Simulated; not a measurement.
# ZrB: a trial structure relaxed

Aim: relax ZrB from this start, MnP type (Pnma, No. 62), and see where it ends.

Method: DFT PBE, scalar-relativistic, plane waves, PAW.

## (1) Starting point

It takes space group Pnma (No. 62, orthorhombic). The conventional cell has a = 5.205 Å, b = 3.140 Å, c = 5.855 Å, α = 90.00°, β = 90.00°, γ = 90.00°. Zr (site symmetry m) has 6 B at 2.28 to 2.37 Å as nearest neighbours. Around B (site symmetry m) lie 6 Zr at 2.28 to 2.37 Å.

Structure file:

```cif
data_structure
_symmetry_space_group_name_H-M 'Pnma'
_symmetry_Int_Tables_number 62
_cell_length_a 5.2053
_cell_length_b 3.1400
_cell_length_c 5.8545
_cell_angle_alpha 90.000
_cell_angle_beta 90.000
_cell_angle_gamma 90.000
_cell_volume 95.69
loop_
_atom_site_label
_atom_site_type_symbol
_atom_site_symmetry_multiplicity
_atom_site_Wyckoff_symbol
_atom_site_fract_x
_atom_site_fract_y
_atom_site_fract_z
_atom_site_occupancy
Zr1 Zr 4 c 0.99500 0.75000 0.20000 1
B1 B 4 c 0.81000 0.75000 0.57000 1
```

This is candidate A: MnP type (Pnma, No. 62).

## (2) A first look at the start (candidate A)

File input.yaml:

```yaml
crystal:
  lattice:
    - [5.2053327968, 0.0, 0.0]
    - [0.0, 3.140022997, 0.0]
    - [0.0, 0.0, 5.8545149859]
  atoms:
    - { symbol: Zr, position: [0.995, 0.75, 0.2] }
    - { symbol: Zr, position: [0.005, 0.25, 0.8] }
    - { symbol: Zr, position: [0.505, 0.25, 0.7] }
    - { symbol: Zr, position: [0.495, 0.75, 0.3] }
    - { symbol: B, position: [0.81, 0.75, 0.57] }
    - { symbol: B, position: [0.19, 0.25, 0.43] }
    - { symbol: B, position: [0.69, 0.25, 0.07] }
    - { symbol: B, position: [0.31, 0.75, 0.93] }
basis:
  ecutwfc: 420
kpoints:
  mp_grid: { grid: [4, 6, 4] }
hamiltonian:
  xc: pbe
scf:
  occupations: { method: gaussian, width: 0.1 }
  lower_state_search: "off"
output:
  forces: true
  stress: true
  eigenvalues: true
```

Launch:

```sh
$ dft run input.yaml --threads 1 --pin off --max-ram 2560MiB --backend cpu --events-out ev --progress --plain --runs-dir out
```

What it wrote, cut to the lines that bear on the results:

```text
[...]
SCF converged after 6 iterations
Free energy (F): -17352.027558 eV
[...]
E sigma→0 (E₀):  -17352.009823 eV
Entropy (-TS):   -0.035470 eV (-4.434 meV/atom)
Fermi energy:    16.433526 eV
[...]
--- Forces (eV/Å), atoms counted from 1 ---
  atom   1  Zr    -0.91128018     0.00000000     2.44206514
  atom   2  Zr     0.91128018     0.00000000    -2.44206514
  atom   3  Zr     0.91128018     0.00000000     2.44206514
  atom   4  Zr    -0.91128018     0.00000000    -2.44206514
  atom   5  B      0.49996025     0.00000000    -0.21998718
  atom   6  B     -0.49996025     0.00000000     0.21998718
  atom   7  B     -0.49996025     0.00000000    -0.21998718
  atom   8  B      0.49996025     0.00000000     0.21998718
[...]
--- Stress (GPa, compression-positive) ---
       58.224524       0.000000      -0.000000
        0.000000      46.398634      -0.000000
       -0.000000      -0.000000      53.843374
  P = ⅓ Tr σ = 52.8222 GPa (528.222 kbar)
--- Band table (eV; the first three rows and the last of 36) ---
[...]
```

Run time: 15 s. Hardware: 1 thread of an x86-64 CPU, shared host; peak memory 0.42 GiB.

Read-out: pressure 52.8 GPa, largest force 2.61 eV/Å, gap on this mesh none (metal). With stress or forces this large, a rough relaxation on a coarse mesh goes ahead of the careful one.

## (3) A loose first relaxation (candidate A)

input.yaml: that of step 2 with these lines changed.

```diff
@@ -27 +27,6 @@
   eigenvalues: true
+relax:
+  adjacent_minimum: "off"
+  f_tol: 0.04
+  max_steps: 70
+  cell: { stress_tol: 0.4 }
```

Launch:

```sh
$ dft run input.yaml --threads 1 --pin off --max-ram 2560MiB --backend cpu --events-out ev --progress --plain --runs-dir out
```

What it wrote:

```text
Warning: RAYON_NUM_THREADS=1 ignored (pool sized by the plan → 1); use --threads N
Engine: dft, x86_64-unknown-linux-gnu
Pseudopotentials: kind: paw
Pseudopotential: Zr, paw, valence charge 12, recommended cutoff 420 eV (normal), Zr.paw
Pseudopotential: B, paw, valence charge 3, recommended cutoff 420 eV (normal), B.paw
Functional definition: PBE
  parameter kappa = 0.804
  parameter beta = 0.06672455060314922
  exchange = pbe_x(kappa = kappa, mu = beta*pi^2/3)
  correlation = pbe_c(beta = beta)
Crystal: 8 atoms, lattice volume = 95.691 Å³
Basis set: ecut = 420 eV, 1853 PW (Γ), exchange–correlation on 72×48×80 points (8 copies of the dense FFT grid, shifted against one another)
Bands: 38, of which v1, the nominal top of the filled ones, is band 30 counted from 1 (29 counted from 0)
Symmetry: 8 space group operations
Space group: Pnma (ITA 62), of the structure as read, at distance tolerance 4.6e-5 Å
k-points: 36 of 96
Non-local potential: Zr, projectors of the file, l = 0: 3, l = 1: 2, l = 2: 2, l = 3: 2
Non-local potential: B, projectors of the file, l = 0: 2, l = 1: 2, l = 2: 1
PAW form: soft (Blöchl's): semilocal exchange-correlation on the pseudo side does not see the compensation charge
PAW one-centre angular grid: Zr, 590 points (default); XC on 64 Gauss nodes
PAW one-centre angular grid: B, 110 points (default); XC on 64 Gauss nodes
Initial density: superposition of atomic densities (neutral atoms: chi_scale 0, normalization atom), corrected by the library's trained network
Initial wavefunctions: pseudopotential atomic-orbital guess
Functional: x = pbe(κ = 0.804, μ = 0.2195149727645171), c = pbe(β = 0.06672455060314922)
SCF iter   1: F=—  HF=-17352.046957 eV  |F-HF|=—  |Δ(HF+E_count)|=         —  Δρ=9.20e-3  dr2=1.04e-1  ethr=1.77e-3  ⟨swp⟩=4.6  Hψ=5477  notcnv=0
preconditioner: auto → Kerker (q_TF=auto, 2.524 Å⁻¹)  [metal: Δε(μ)=0.038 eV  Ē_g=15.549 eV  σ=0.100 eV  W_gap=0.21  n_scr=26 (ndim 8)  ℏωp=27.4 eV  f_vac=0.000  D(μ)=7.35/eV (n_scr^D=74)]
SCF iter   2: F=—  HF=-17352.031646 eV  |F-HF|=—  |Δ(HF+E_count)|=   1.53e-2  Δρ=4.18e-3  dr2=1.79e-2  ethr=1.74e-4  ⟨swp⟩=2.2  Hψ=1992  notcnv=0  defer=1
SCF iter   3: F=—  HF=-17352.027803 eV  |F-HF|=—  |Δ(HF+E_count)|=   3.84e-3  Δρ=1.25e-3  dr2=1.57e-3  ethr=2.99e-5  ⟨swp⟩=2.1  Hψ=1762  notcnv=0  defer=1
SCF iter   4: F=—  HF=-17352.027504 eV  |F-HF|=—  |Δ(HF+E_count)|=   2.99e-4  Δρ=2.04e-4  dr2=3.80e-5  ethr=2.62e-6  ⟨swp⟩=2.1  Hψ=1763  notcnv=0  defer=1
SCF iter   5: F=—  HF=-17352.027558 eV  |F-HF|=—  |Δ(HF+E_count)|=   5.40e-5  Δρ=4.00e-5  dr2=1.10e-6  ethr=6.33e-8  ⟨swp⟩=2.5  Hψ=2358  notcnv=0  defer=1
SCF iter   6: F=-17352.027558 eV  HF=-17352.027558 eV  |F-HF|=7.79e-9  |Δ(HF+E_count)|=   2.55e-7  Δρ=7.01e-6  dr2=3.06e-8  ethr=1.67e-10  ⟨swp⟩=8.9  Hψ=5844  notcnv=0
SCF 1 converged in 6 iterations: F = -17352.027558 eV  dr2 = 3.06e-8
relax step   1: F+E_penalty+E_count = -17352.02755829 eV  Δ(F+E_penalty+E_count) = +0.000e0 eV  max|allowed force component| = 2.442e0 eV/Å  Δτ_max = 0.0000 Å  P = +52.822 GPa  Ω = 95.691 Å³  (6 SCF iters, dr2 threshold 1.00e-7 eV, accepted)
Crystal: 8 atoms, lattice volume = 109.544 Å³
Basis set: ecut = 420 eV, 2153 PW (Γ), exchange–correlation on 72×48×80 points (8 copies of the dense FFT grid, shifted against one another)
Initial density: handed on by an earlier stage of this run
Initial wavefunctions: those handed on with the density
iter 1 solved again at ethr=6.80e-4 eV; its pass at ethr=3.10e-3 eV (dr2=4.08e-1 eV) is discarded
SCF iter   1: F=—  HF=-17355.814385 eV  |F-HF|=—  |Δ(HF+E_count)|=         —  Δρ=1.67e-2  dr2=4.10e-1  ethr=6.80e-4  ⟨swp⟩=1.0  Hψ=6698  notcnv=0
preconditioner: auto → Kerker (q_TF=auto, 2.468 Å⁻¹)  [metal: Δε(μ)=0.030 eV  Ē_g=4.788 eV  σ=0.100 eV  W_gap=0.17  n_scr=34 (ndim 8)  ℏωp=18.8 eV  f_vac=0.000  D(μ)=9.12/eV (n_scr^D=104)]
SCF iter   2: F=—  HF=-17355.729959 eV  |F-HF|=—  |Δ(HF+E_count)|=   8.44e-2  Δρ=9.10e-3  dr2=1.40e-1  ethr=6.80e-4  ⟨swp⟩=1.4  Hψ=1415  notcnv=0
SCF iter   3: F=—  HF=-17355.687307 eV  |F-HF|=—  |Δ(HF+E_count)|=   4.27e-2  Δρ=1.72e-3  dr2=4.92e-3  ethr=2.33e-4  ⟨swp⟩=2.0  Hψ=1905  notcnv=0
SCF iter   4: F=—  HF=-17355.686140 eV  |F-HF|=—  |Δ(HF+E_count)|=   1.17e-3  Δρ=6.56e-4  dr2=4.94e-4  ethr=8.20e-6  ⟨swp⟩=2.0  Hψ=1857  notcnv=0
SCF iter   5: F=—  HF=-17355.685989 eV  |F-HF|=—  |Δ(HF+E_count)|=   1.51e-4  Δρ=8.76e-5  dr2=8.32e-6  ethr=8.23e-7  ⟨swp⟩=2.3  Hψ=1862  notcnv=0
SCF iter   6: F=-17355.685991 eV  HF=-17355.685991 eV  |F-HF|=7.86e-8  |Δ(HF+E_count)|=   1.84e-6  Δρ=1.85e-5  dr2=2.79e-7  ethr=1.33e-9  ⟨swp⟩=6.0  Hψ=5950  notcnv=0
SCF 2 converged in 6 iterations: F = -17355.685991 eV  dr2 = 2.79e-7
relax step   2: F+E_penalty+E_count = -17355.68599127 eV  Δ(F+E_penalty+E_count) = -3.658e0 eV  max|allowed force component| = 1.168e0 eV/Å  Δτ_max = 0.0773 Å  P = +19.931 GPa  Ω = 109.544 Å³  energy of the carried Pulay correction = -9.361e-3 eV  (6 SCF iters, dr2 threshold 8.00e-7 eV, accepted)
Crystal: 8 atoms, lattice volume = 117.255 Å³
Basis set: ecut = 420 eV, 2297 PW (Γ), exchange–correlation on 72×48×80 points (8 copies of the dense FFT grid, shifted against one another)
iter 1 solved again at ethr=1.60e-4 eV; its pass at ethr=3.10e-3 eV (dr2=9.60e-2 eV) is discarded
SCF iter   1: F=—  HF=-17357.165325 eV  |F-HF|=—  |Δ(HF+E_count)|=         —  Δρ=1.01e-2  dr2=9.73e-2  ethr=1.60e-4  ⟨swp⟩=1.0  Hψ=6663  notcnv=0
preconditioner: auto → Kerker (q_TF=auto, 2.440 Å⁻¹)  [metal: Δε(μ)=0.035 eV  Ē_g=4.674 eV  σ=0.100 eV  W_gap=0.19  n_scr=38 (ndim 8)  ℏωp=18.1 eV  f_vac=0.000  D(μ)=5.42/eV (n_scr^D=42)]
SCF iter   2: F=—  HF=-17357.151804 eV  |F-HF|=—  |Δ(HF+E_count)|=   1.35e-2  Δρ=5.86e-3  dr2=3.58e-2  ethr=1.60e-4  ⟨swp⟩=1.0  Hψ=1368  notcnv=0
SCF iter   3: F=—  HF=-17357.143576 eV  |F-HF|=—  |Δ(HF+E_count)|=   8.23e-3  Δρ=5.94e-4  dr2=4.25e-4  ethr=5.96e-5  ⟨swp⟩=2.0  Hψ=1808  notcnv=0
SCF iter   4: F=—  HF=-17357.143624 eV  |F-HF|=—  |Δ(HF+E_count)|=   4.76e-5  Δρ=1.51e-4  dr2=3.85e-5  ethr=7.09e-7  ⟨swp⟩=2.0  Hψ=1837  notcnv=0
SCF iter   5: F=—  HF=-17357.143621 eV  |F-HF|=—  |Δ(HF+E_count)|=   2.59e-6  Δρ=4.31e-5  dr2=2.17e-6  ethr=6.42e-8  ⟨swp⟩=2.0  Hψ=1812  notcnv=0
SCF iter   6: F=-17357.143622 eV  HF=-17357.143622 eV  |F-HF|=2.15e-8  |Δ(HF+E_count)|=   4.46e-7  Δρ=1.03e-5  dr2=1.12e-7  ethr=1.33e-9  ⟨swp⟩=5.7  Hψ=5147  notcnv=0
SCF 3 converged in 6 iterations: F = -17357.143622 eV  dr2 = 1.12e-7
relax step   3: F+E_penalty+E_count = -17357.14362159 eV  Δ(F+E_penalty+E_count) = -1.458e0 eV  max|allowed force component| = 1.050e0 eV/Å  Δτ_max = 0.0638 Å  P = +7.539 GPa  Ω = 117.255 Å³  energy of the carried Pulay correction = -1.405e-2 eV  (6 SCF iters, dr2 threshold 8.00e-7 eV, accepted)
[... 11 lines left out ...]
relax step   4: F+E_penalty+E_count = -17358.37782423 eV  Δ(F+E_penalty+E_count) = -1.234e0 eV  max|allowed force component| = 5.691e-1 eV/Å  Δτ_max = 0.1305 Å  P = +0.088 GPa  Ω = 122.884 Å³  energy of the carried Pulay correction = -1.726e-2 eV  (6 SCF iters, dr2 threshold 8.00e-7 eV, accepted)
[... 11 lines left out ...]
relax step   5: F+E_penalty+E_count = -17358.71532515 eV  Δ(F+E_penalty+E_count) = -3.375e-1 eV  max|allowed force component| = 4.330e-2 eV/Å  Δτ_max = 0.1085 Å  P = +0.337 GPa  Ω = 122.211 Å³  energy of the carried Pulay correction = -1.689e-2 eV  (6 SCF iters, dr2 threshold 8.00e-7 eV, accepted)
[... 10 lines left out ...]
relax step   6: F+E_penalty+E_count = -17358.72789605 eV  Δ(F+E_penalty+E_count) = -1.257e-2 eV  max|allowed force component| = 3.232e-2 eV/Å  Δτ_max = 0.0176 Å  P = +0.204 GPa  Ω = 122.438 Å³  energy of the carried Pulay correction = -1.701e-2 eV  (5 SCF iters, dr2 threshold 8.00e-7 eV, accepted)
[... 10 lines left out ...]
relax step   7: F+E_penalty+E_count = -17358.79010551 eV  Δ(F+E_penalty+E_count) = -6.221e-2 eV  max|allowed force component| = 3.274e-2 eV/Å  Δτ_max = 0.0000 Å  P = +0.667 GPa  Ω = 122.438 Å³  stress off target by 1.32e0 GPa  SCF on the basis re-selected at this cell (its energy is not comparable with the rows above)  (5 SCF iters)
[... 10 lines left out ...]
relax step   8: F+E_penalty+E_count = -17358.79273810 eV  Δ(F+E_penalty+E_count) = -2.633e-3 eV  max|allowed force component| = 1.408e-2 eV/Å  Δτ_max = 0.0068 Å  P = +0.067 GPa  Ω = 122.923 Å³  energy of the carried Pulay correction = -2.785e-4 eV  (4 SCF iters, dr2 threshold 8.00e-7 eV, accepted)
iter 1 solved again at ethr=1.05e-8 eV; its pass at ethr=3.10e-3 eV (dr2=6.27e-6 eV) is discarded
SCF iter   1: F=—  HF=-17358.793006 eV  |F-HF|=—  |Δ(HF+E_count)|=         —  Δρ=2.53e-5  dr2=6.63e-7  ethr=1.05e-8  ⟨swp⟩=3.5  Hψ=8945  notcnv=0
preconditioner: auto → Kerker (q_TF=auto, 2.421 Å⁻¹)  [metal: Δε(μ)=0.080 eV  Ē_g=4.585 eV  σ=0.100 eV  W_gap=0.43  n_scr=38 (ndim 8)  ℏωp=17.7 eV  f_vac=0.000  D(μ)=5.28/eV (n_scr^D=42)]
SCF iter   2: F=—  HF=-17358.793055 eV  |F-HF|=—  |Δ(HF+E_count)|=   4.90e-5  Δρ=1.63e-5  dr2=3.17e-7  ethr=1.11e-9  ⟨swp⟩=1.0  Hψ=1368  notcnv=0
SCF iter   3: F=-17358.793055 eV  HF=-17358.793055 eV  |F-HF|=3.23e-9  |Δ(HF+E_count)|=   7.35e-8  Δρ=2.38e-6  dr2=5.08e-9  ethr=8.53e-12  ⟨swp⟩=3.9  Hψ=5930  notcnv=0
SCF 9 converged in 3 iterations: F = -17358.793055 eV  dr2 = 5.08e-9
relax step   9: F+E_penalty+E_count = -17358.79305494 eV  Δ(F+E_penalty+E_count) = -3.168e-4 eV  max|allowed force component| = 1.409e-2 eV/Å  Δτ_max = 0.0000 Å  P = +0.068 GPa  Ω = 122.923 Å³  stress off target by 9.59e-2 GPa  SCF on the basis re-selected at this cell (its energy is not comparable with the rows above)  (3 SCF iters)
basis re-selected at this cell: Δ(F+E_penalty+E_count) = -3.168e-4 eV, ΔP = +0.000 GPa vs the last step (what re-selecting the basis moved, of the pressure what is left beyond the Pulay correction that the steps carried, after the strain that the cell walked since its last selection, with what the two solves' SCF thresholds leave and, on support functions, any second-order correction that the steps lacked; it is no measure of the basis error at this ecutwfc). This SCF's stress stands 9.59e-2 GPa from its target on what of the cell is left free (relax.cell.stress_tol is 4.00e-1 GPa) and its largest allowed force component is 1.41e-2 eV/Å (relax.f_tol is 4.00e-2 eV/Å): within both
SCF converged after 3 iterations
Free energy (F): -17358.793055 eV
Harris-Foulkes:  -17358.793055 eV  (|F-HF|=3.23e-9)
Internal energy: -17358.766653 eV  (E = F + TS)
E sigma→0 (E₀):  -17358.779854 eV
Entropy (-TS):   -0.026402 eV (-3.300 meV/atom)
Fermi energy:    11.992839 eV
--- Per-component energies (eV) ---
  E_band       = -365.262119
  E_kinetic    = 1512.533454
  E_local      = -2699.299089  (includes V_loc(G=0)·N_el)
  E_nonlocal   = 368.524573
  E_hartree    = 848.433127
  E_xc         = -772.565127
  E_vxc        = -912.877043  (∫ρ·V_xc dr)
  E_paw        = -12129.393836  (= ΣΔE_a)
  E_vpaw       = -331.012668  (= ΣTr[D̂ρ^β])
  E_aug_tail   = 0.000095  (compensation charges beyond the density's cutoff)
  E_ewald      = -4486.999851
  E_smearing   = -0.026402  (= −TS)
  E_closure    = 0.000000  (closes the sum)
  Σ components = -17358.793055   (vs F -17358.793055, Δ=0.00e0)
--- Forces (eV/Å), atoms counted from 1 ---
  atom   1  Zr     0.00158889     0.00000000     0.00034491
  atom   2  Zr    -0.00158889    -0.00000000    -0.00034491
  atom   3  Zr    -0.00158889    -0.00000000     0.00034491
  atom   4  Zr     0.00158889     0.00000000    -0.00034491
  atom   5  B      0.00090622     0.00000000    -0.01409342
  atom   6  B     -0.00090622    -0.00000000     0.01409342
  atom   7  B     -0.00090622     0.00000000    -0.01409342
  atom   8  B      0.00090622    -0.00000000     0.01409342
  max |Σ_I F_I| component: 5.20e-18 eV/Å
--- Stress (GPa, compression-positive) ---
        0.095916       0.000000      -0.000000
        0.000000       0.055848       0.000000
       -0.000000       0.000000       0.051023
  P = ⅓ Tr σ = 0.0676 GPa (0.676 kbar)
--- Band table (eV; the first three rows and the last of 36) ---
  k-point 0: bands = ["-36.0081", "-35.9593", "-35.9337", "-35.8871", "-14.4706", "-14.3710", "-14.3446", "-14.2305", "-13.9542", "-13.8656", "-13.8607", "-13.8461", "-13.7822", "-13.7685", "-13.6983", "-13.6372", "3.6972", "5.6042", "6.8779", "7.3976", "7.9857", "8.0518", "9.6592", "10.9238", "11.0024", "11.1479", "11.2036", "11.3136", "11.3869", "12.3490", "13.6984", "13.7561", "13.8701", "14.0098", "14.0668", "14.1404", "14.4345", "15.2413"]
  k-point 1: bands = ["-36.0010", "-35.9665", "-35.9269", "-35.8940", "-14.4552", "-14.3807", "-14.2815", "-14.1670", "-13.9386", "-13.9355", "-13.8621", "-13.8515", "-13.8500", "-13.7829", "-13.6895", "-13.6462", "3.9949", "5.5569", "6.4615", "6.7138", "8.4228", "9.1651", "9.7464", "10.9063", "11.0389", "11.0602", "11.2264", "11.3104", "11.7152", "11.7952", "12.5805", "12.9521", "13.5107", "13.7875", "14.0122", "14.3321", "14.9375", "15.7125"]
  k-point 2: bands = ["-35.9838", "-35.9838", "-35.9105", "-35.9105", "-14.4177", "-14.4177", "-14.1117", "-14.1117", "-14.0106", "-14.0106", "-13.9005", "-13.9005", "-13.8173", "-13.8173", "-13.6679", "-13.6679", "4.7898", "4.7898", "6.3782", "6.3782", "9.3184", "9.3184", "10.4346", "10.4346", "11.1142", "11.1142", "11.3250", "11.3250", "11.5292", "11.5292", "12.0546", "12.0546", "13.2859", "13.2859", "14.5551", "14.5551", "15.2177", "15.2177"]
  k-point 35: bands = ["-35.9185", "-35.9185", "-35.9185", "-35.9185", "-14.3069", "-14.3069", "-14.3069", "-14.3069", "-14.0045", "-14.0045", "-14.0045", "-14.0045", "-13.9350", "-13.9350", "-13.9350", "-13.9350", "6.4129", "6.4129", "6.4129", "6.4129", "9.0252", "9.0252", "9.0252", "9.0252", "11.3294", "11.3294", "11.3294", "11.3294", "11.8351", "11.8351", "11.8351", "11.8351", "13.2716", "13.2716", "13.2716", "13.2716", "17.0126", "17.0126"]
--- Relaxed structure (7 steps of the walk, 7 accepted, 2 SCFs on fresh bases) ---
  F+E_penalty+E_count = -17358.79305494 eV   max|allowed force component| = 1.409e-2 eV/Å   (the final SCF, on the basis selected at the relaxed cell)
  cell:  # Å, volume = 122.9233 Å³
    - [6.1942187193858045, -3.2876796614322636e-34, -9.205062304538716e-33]
    - [-1.9832333775110072e-34, 3.3504417675634106, -2.8095806181405938e-34]
    - [-1.0353118740763748e-32, -5.238411262819898e-34, 5.923050370399879]
  atoms:
    - { symbol: Zr, position: [0.9999168547284406, 0.75, 0.24999411946846545] }
    - { symbol: Zr, position: [8.314527155933389e-5, 0.25, 0.7500058805315347] }
    - { symbol: Zr, position: [0.5000831452715593, 0.25, 0.7499941194684654] }
    - { symbol: Zr, position: [0.4999168547284407, 0.75, 0.2500058805315346] }
    - { symbol: B, position: [0.7500132613459546, 0.75, 0.5814653992074246] }
    - { symbol: B, position: [0.24998673865404536, 0.25, 0.41853460079257554] }
    - { symbol: B, position: [0.7499867386540453, 0.25, 0.0814653992074246] }
    - { symbol: B, position: [0.2500132613459547, 0.75, 0.9185346007925757] }
```

Run time: 3 min. Hardware: 1 thread of an x86-64 CPU, shared host; peak memory 0.48 GiB.

Relaxation path:

| step | energy from step 1 (eV/cell) | largest force component (eV/Å) | pressure (GPa) | volume (Å³) |
| --- | --- | --- | --- | --- |
| 1 | 0.0000 | 2.4421 | 52.82 | 95.69 |
| 2 | -3.6584 | 1.1680 | 19.93 | 109.54 |
| 3 | -5.1161 | 1.0503 | 7.54 | 117.26 |
| 4 | -6.3503 | 0.5691 | 0.09 | 122.88 |
| 5 | -6.6878 | 0.0433 | 0.34 | 122.21 |
| 6 | -6.7003 | 0.0323 | 0.20 | 122.44 |
| 7 | -6.7625 | 0.0327 | 0.67 | 122.44 |
| 8 | -6.7652 | 0.0141 | 0.07 | 122.92 |
| 9 | -6.7655 | 0.0141 | 0.07 | 122.92 |

Step 1 is the start. Steps 7, 9 each repeat the geometry before them on a plane-wave basis chosen anew, so the energy can jump there without any move.

|  | before | after | change |
| --- | --- | --- | --- |
| a (Å) | 5.205 | 6.194 | +19.0 % |
| b (Å) | 3.140 | 3.350 | +6.7 % |
| c (Å) | 5.855 | 5.923 | +1.2 % |
| volume (Å³/atom) | 11.96 | 15.37 | +28.5 % |
| shortest distance (Å) | 2.278 | 2.490 | +9.3 % |
| space group (0.01 Å) | Pnma | Cmcm | changed |

The run keeps the 8 symmetry operations of the start, so it could not have lowered the symmetry.

[end of part 1 of 2]
